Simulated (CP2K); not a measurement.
**C2HClFIn (SMILES C#[C][In]([F])[Cl]): PBE/DZVP-MOLOPT-SR-GTH (core potential)**

Aim: the energy change on altering one bond length of C2HClFIn at PBE/DZVP-MOLOPT-SR-GTH (core potential), from 2 runs. 

The results are computed with CP2K 2026.2.

1 further run of the same task is left out (set aside as unsound or not needed).

### Step 1. The structure to begin with

The species is C2HClFIn (6 atoms), meant as a singlet with charge 0. As SMILES, `C#[C][In]([F])[Cl]`. The shape is that of a PBE0-D4/def2-TZVP optimisation.

Bond lengths: C1–C2 1.206 Å, C2–In3 2.048 Å, In3–F4 1.933 Å, In3–Cl5 2.293 Å, C1–H6 1.067 Å. Angles: C1–C2–In3 179.4°, C2–In3–F4 120.7°, C2–In3–Cl5 127.6°, F4–In3–Cl5 111.7°, C2–C1–H6 179.8°.

### Step 2. A single-point energy at PBE/DZVP-MOLOPT-SR-GTH (core potential)

Input file run.inp:

```
&GLOBAL
  PROJECT run
  RUN_TYPE ENERGY
  PRINT_LEVEL MEDIUM
&END GLOBAL
&FORCE_EVAL
  METHOD Quickstep
  &DFT
    BASIS_SET_FILE_NAME BASIS_MOLOPT
    POTENTIAL_FILE_NAME GTH_POTENTIALS
    &QS
      METHOD GPW
      EPS_DEFAULT 1.0E-10
    &END QS
    &MGRID
      CUTOFF 400
      REL_CUTOFF 50
      NGRIDS 4
    &END MGRID
    &POISSON
      PERIODIC NONE
      POISSON_SOLVER MULTIPOLE
    &END POISSON
    &SCF
      SCF_GUESS ATOMIC
      EPS_SCF 1.0E-06
      MAX_SCF 150
      ADDED_MOS 3
      &DIAGONALIZATION
        ALGORITHM STANDARD
      &END DIAGONALIZATION
      &MIXING
        METHOD PULAY_MIXING
        ALPHA 0.4
        NBUFFER 4
      &END MIXING
    &END SCF
    &XC
      &XC_FUNCTIONAL PBE
      &END XC_FUNCTIONAL
    &END XC
    &PRINT
      &MOMENTS
        PERIODIC F
        REFERENCE COM
        MAX_MOMENT 1
      &END MOMENTS
      &MO ON
        ENERGIES T
        OCCUPATION_NUMBERS T
        NDIGITS 6
        &EACH
          QS_SCF 0
        &END EACH
        ADD_LAST NUMERIC
      &END MO
      &HIRSHFELD OFF
      &END HIRSHFELD
    &END PRINT
  &END DFT
  &SUBSYS
    &CELL
      ABC 10.4 9.9 12.5
      PERIODIC NONE
    &END CELL
    &COORD
      UNIT bohr
      C      2.0565889     0.6430738     3.2140462
      C      0.8294008     0.2269561     1.3392489
      In    -1.2392824    -0.4454084    -1.8608133
      F     -3.3516183    -3.4139792    -2.1234852
      Cl    -1.4346801     1.9832676    -5.4441120
      H      3.1397800     1.0060902     4.8753044
    &END COORD
    &TOPOLOGY
      &CENTER_COORDINATES
      &END CENTER_COORDINATES
    &END TOPOLOGY
    &KIND C
      BASIS_SET DZVP-MOLOPT-SR-GTH-q4
      POTENTIAL GTH-PBE-q4
    &END KIND
    &KIND In
      BASIS_SET DZVP-MOLOPT-SR-GTH-q13
      POTENTIAL GTH-PBE-q13
    &END KIND
    &KIND F
      BASIS_SET DZVP-MOLOPT-SR-GTH-q7
      POTENTIAL GTH-PBE-q7
    &END KIND
    &KIND Cl
      BASIS_SET DZVP-MOLOPT-SR-GTH-q7
      POTENTIAL GTH-PBE-q7
    &END KIND
    &KIND H
      BASIS_SET DZVP-MOLOPT-SR-GTH-q1
      POTENTIAL GTH-PBE-q1
    &END KIND
  &END SUBSYS
&END FORCE_EVAL
```

Launch:

```
$ OMP_NUM_THREADS=1 cp2k.psmp -i run.inp > run.out 2>&1
```

Output:

```text
CP2K| version string:                                       CP2K version 2026.2
[...]
 GLOBAL| Method name                                                        CP2K
[...]
 GLOBAL| Run type                                                         ENERGY
[...]
 DFT| Spin restricted Kohn-Sham (RKS) calculation                            RKS
 DFT| Multiplicity                                                             1
[...]
 DFT| Charge                                                                   0
[...]
 FUNCTIONAL| PBE:
 QS| Method:                                                                 GPW
[...]
 QS| Density cutoff [a.u.]:                                                200.0
[...]
 QS| Relative density cutoff [a.u.]:                                        25.0
[...]
                             - Atoms:                                          6
[...]
                             - Spherical basis functions:                     82
[...]
 Number of electrons:                                                         36
[...]
     1 NoMix/Diag. 0.40E+00    2.5     1.43805549      -106.9539187208 -1.07E+02
[...]
    26 Pulay/Diag. 0.40E+00    3.1     0.00000091      -107.4439759718 -9.59E-06
  *** SCF run converged in    26 steps ***
[...]
  Overlap energy of the core charge distribution:               0.00001410867395
  Self energy of the core charge distribution:               -216.05767110530863
  Core Hamiltonian energy:                                     62.74430822651014
  Hartree energy:                                              64.61589256839137
  Exchange-correlation energy:                                -18.74651977009040
  Total energy:                                              -107.44397597182358
[...]
                     Mulliken Population Analysis
 #  Atom  Element  Kind  Atomic population                           Net charge
       1     C        1          3.919837                              0.080163
       2     C        1          4.030858                             -0.030858
       3     In       2         12.503262                              0.496738
       4     F        3          7.419563                             -0.419563
       5     Cl       4          7.169859                             -0.169859
       6     H        5          0.956620                              0.043380
 # Total charge                             36.000000                  0.000000
[...]
  Dipole moment [Debye]
    X=  0.1955297E+01 Y=  0.1261392E+01 Z=  0.2225287E+01  Total=      3.2196579
 ENERGY| Total FORCE_EVAL ( QS ) energy [hartree]           -107.443975971823576
[...]
```

It took 82 s on 1 thread of Intel Xeon at 2.70GHz, shared host; peak memory 1.4 GiB.

### Step 3. The distorted shape, same level

Input file molecule.inp:

```
&GLOBAL
  PROJECT molecule
  RUN_TYPE ENERGY
  PRINT_LEVEL MEDIUM
&END GLOBAL

&FORCE_EVAL
  METHOD QUICKSTEP
  &DFT
    BASIS_SET_FILE_NAME BASIS_MOLOPT
    POTENTIAL_FILE_NAME GTH_POTENTIALS
    CHARGE 0
    MULTIPLICITY 1
    ! Quickstep
    &QS
      METHOD GPW
      EPS_DEFAULT 1.0E-10
    &END QS
    &MGRID
      CUTOFF 400
      REL_CUTOFF 50
      NGRIDS 4
    &END MGRID
    ! cluster boundary conditions
    &POISSON
      PERIODIC NONE
      POISSON_SOLVER MULTIPOLE
    &END POISSON
    ! SCF settings
    &SCF
      SCF_GUESS ATOMIC
      EPS_SCF 1.0E-06
      MAX_SCF 100
      ADDED_MOS 3
      &DIAGONALIZATION
        ALGORITHM STANDARD
      &END DIAGONALIZATION
      &MIXING
        METHOD BROYDEN_MIXING
        ALPHA 0.2
        NBUFFER 4
      &END MIXING
    &END SCF
    ! functional
    &XC
      &XC_FUNCTIONAL PBE
      &END XC_FUNCTIONAL
    &END XC
    &PRINT
      &MOMENTS
        PERIODIC F
        REFERENCE COM
        MAX_MOMENT 1
      &END MOMENTS
      &MO ON
        ENERGIES T
        OCCUPATION_NUMBERS T
        NDIGITS 6
        &EACH
          QS_SCF 0
        &END EACH
        ADD_LAST NUMERIC
      &END MO
      &HIRSHFELD OFF
      &END HIRSHFELD
    &END PRINT
  &END DFT
  &SUBSYS
    &CELL
      ABC [angstrom] 10.4 10.2 13
      PERIODIC NONE
    &END CELL
    &COORD
      UNIT bohr
      C      2.1152045    -0.0854818     4.2889659
      C      0.8880163    -0.5015995     2.4141686
      In    -1.1806669    -1.1739640    -0.7858936
      F     -3.2930027    -4.1425348    -1.0485656
      Cl    -1.4346801     1.9832676    -5.4441120
      H      3.1983955     0.2775346     5.9502241
    &END COORD
    &TOPOLOGY
      &CENTER_COORDINATES
      &END CENTER_COORDINATES
    &END TOPOLOGY
    &KIND C
      BASIS_SET DZVP-MOLOPT-SR-GTH-q4
      POTENTIAL GTH-PBE-q4
    &END KIND
    &KIND In
      BASIS_SET DZVP-MOLOPT-SR-GTH-q13
      POTENTIAL GTH-PBE-q13
    &END KIND
    &KIND F
      BASIS_SET DZVP-MOLOPT-SR-GTH-q7
      POTENTIAL GTH-PBE-q7
    &END KIND
    &KIND Cl
      BASIS_SET DZVP-MOLOPT-SR-GTH-q7
      POTENTIAL GTH-PBE-q7
    &END KIND
    &KIND H
      BASIS_SET DZVP-MOLOPT-SR-GTH-q1
      POTENTIAL GTH-PBE-q1
    &END KIND
  &END SUBSYS
&END FORCE_EVAL
```

Launch:

```
$ OMP_NUM_THREADS=1 cp2k.psmp -i molecule.inp -o molecule.out
```

Output:

```text
CP2K| version string:                                       CP2K version 2026.2
[...]
 GLOBAL| Method name                                                        CP2K
[...]
 GLOBAL| Run type                                                         ENERGY
[...]
 DFT| Spin restricted Kohn-Sham (RKS) calculation                            RKS
 DFT| Multiplicity                                                             1
[...]
 DFT| Charge                                                                   0
[...]
 FUNCTIONAL| PBE:
 QS| Method:                                                                 GPW
[...]
 QS| Density cutoff [a.u.]:                                                200.0
[...]
 QS| Relative density cutoff [a.u.]:                                        25.0
[...]
                             - Atoms:                                          6
[...]
                             - Spherical basis functions:                     82
[...]
 Number of electrons:                                                         36
[...]
     1 NoMix/Diag. 0.20E+00    2.8     1.45506110      -106.8689720831 -1.07E+02
[...]
    32 Broy./Diag. 0.20E+00    3.9     0.00000076      -107.3982018178 -5.42E-06
  *** SCF run converged in    32 steps ***
[...]
  Overlap energy of the core charge distribution:               0.00001410656370
  Self energy of the core charge distribution:               -216.05767110530863
  Core Hamiltonian energy:                                     62.53948287238034
  Hartree energy:                                              64.77573279562304
  Exchange-correlation energy:                                -18.65576048709748
  Total energy:                                              -107.39820181783902
[...]
                     Mulliken Population Analysis
 #  Atom  Element  Kind  Atomic population                           Net charge
       1     C        1          3.902591                              0.097409
       2     C        1          4.025130                             -0.025130
       3     In       2         12.402522                              0.597478
       4     F        3          7.390547                             -0.390547
       5     Cl       4          7.326253                             -0.326253
       6     H        5          0.952957                              0.047043
 # Total charge                             36.000000                 -0.000000
[...]
  Dipole moment [Debye]
    X=  0.2196314E+01 Y= -0.1764365E+00 Z=  0.4566125E+01  Total=      5.0699524
 ENERGY| Total FORCE_EVAL ( QS ) energy [hartree]           -107.398201817839023
[...]
```

Run time: 2 min. Hardware: 1 thread of Intel Xeon at 2.70GHz, shared host; peak memory 1.5 GiB.

### Step 4. Results

Level: PBE/DZVP-MOLOPT-SR-GTH (core potential).

| quantity | value |
| --- | --- |
| first shape: total energy | -107.44398 Eh |
| first shape: dipole moment | 3.22 D |
| first shape: HOMO energy | -7.66 eV |
| first shape: LUMO energy | -2.83 eV |
| first shape: HOMO–LUMO gap | 4.82 eV |
| distorted shape: total energy | -107.39820 Eh |
| distorted shape: dipole moment | 5.07 D |
| distorted shape: HOMO energy | -6.64 eV |
| distorted shape: LUMO energy | -4.66 eV |
| distorted shape: HOMO–LUMO gap | 1.98 eV |
| energy change with the In3–Cl5 bond stretched from 2.293 to 2.981 Å | 1.246 eV |

**Reading.** With the In3–Cl5 bond stretched from 2.293 to 2.981 Å the energy rises by 1.25 eV (29 kcal/mol). The first shape isn't relaxed at this level, so the change isn't measured from a minimum.
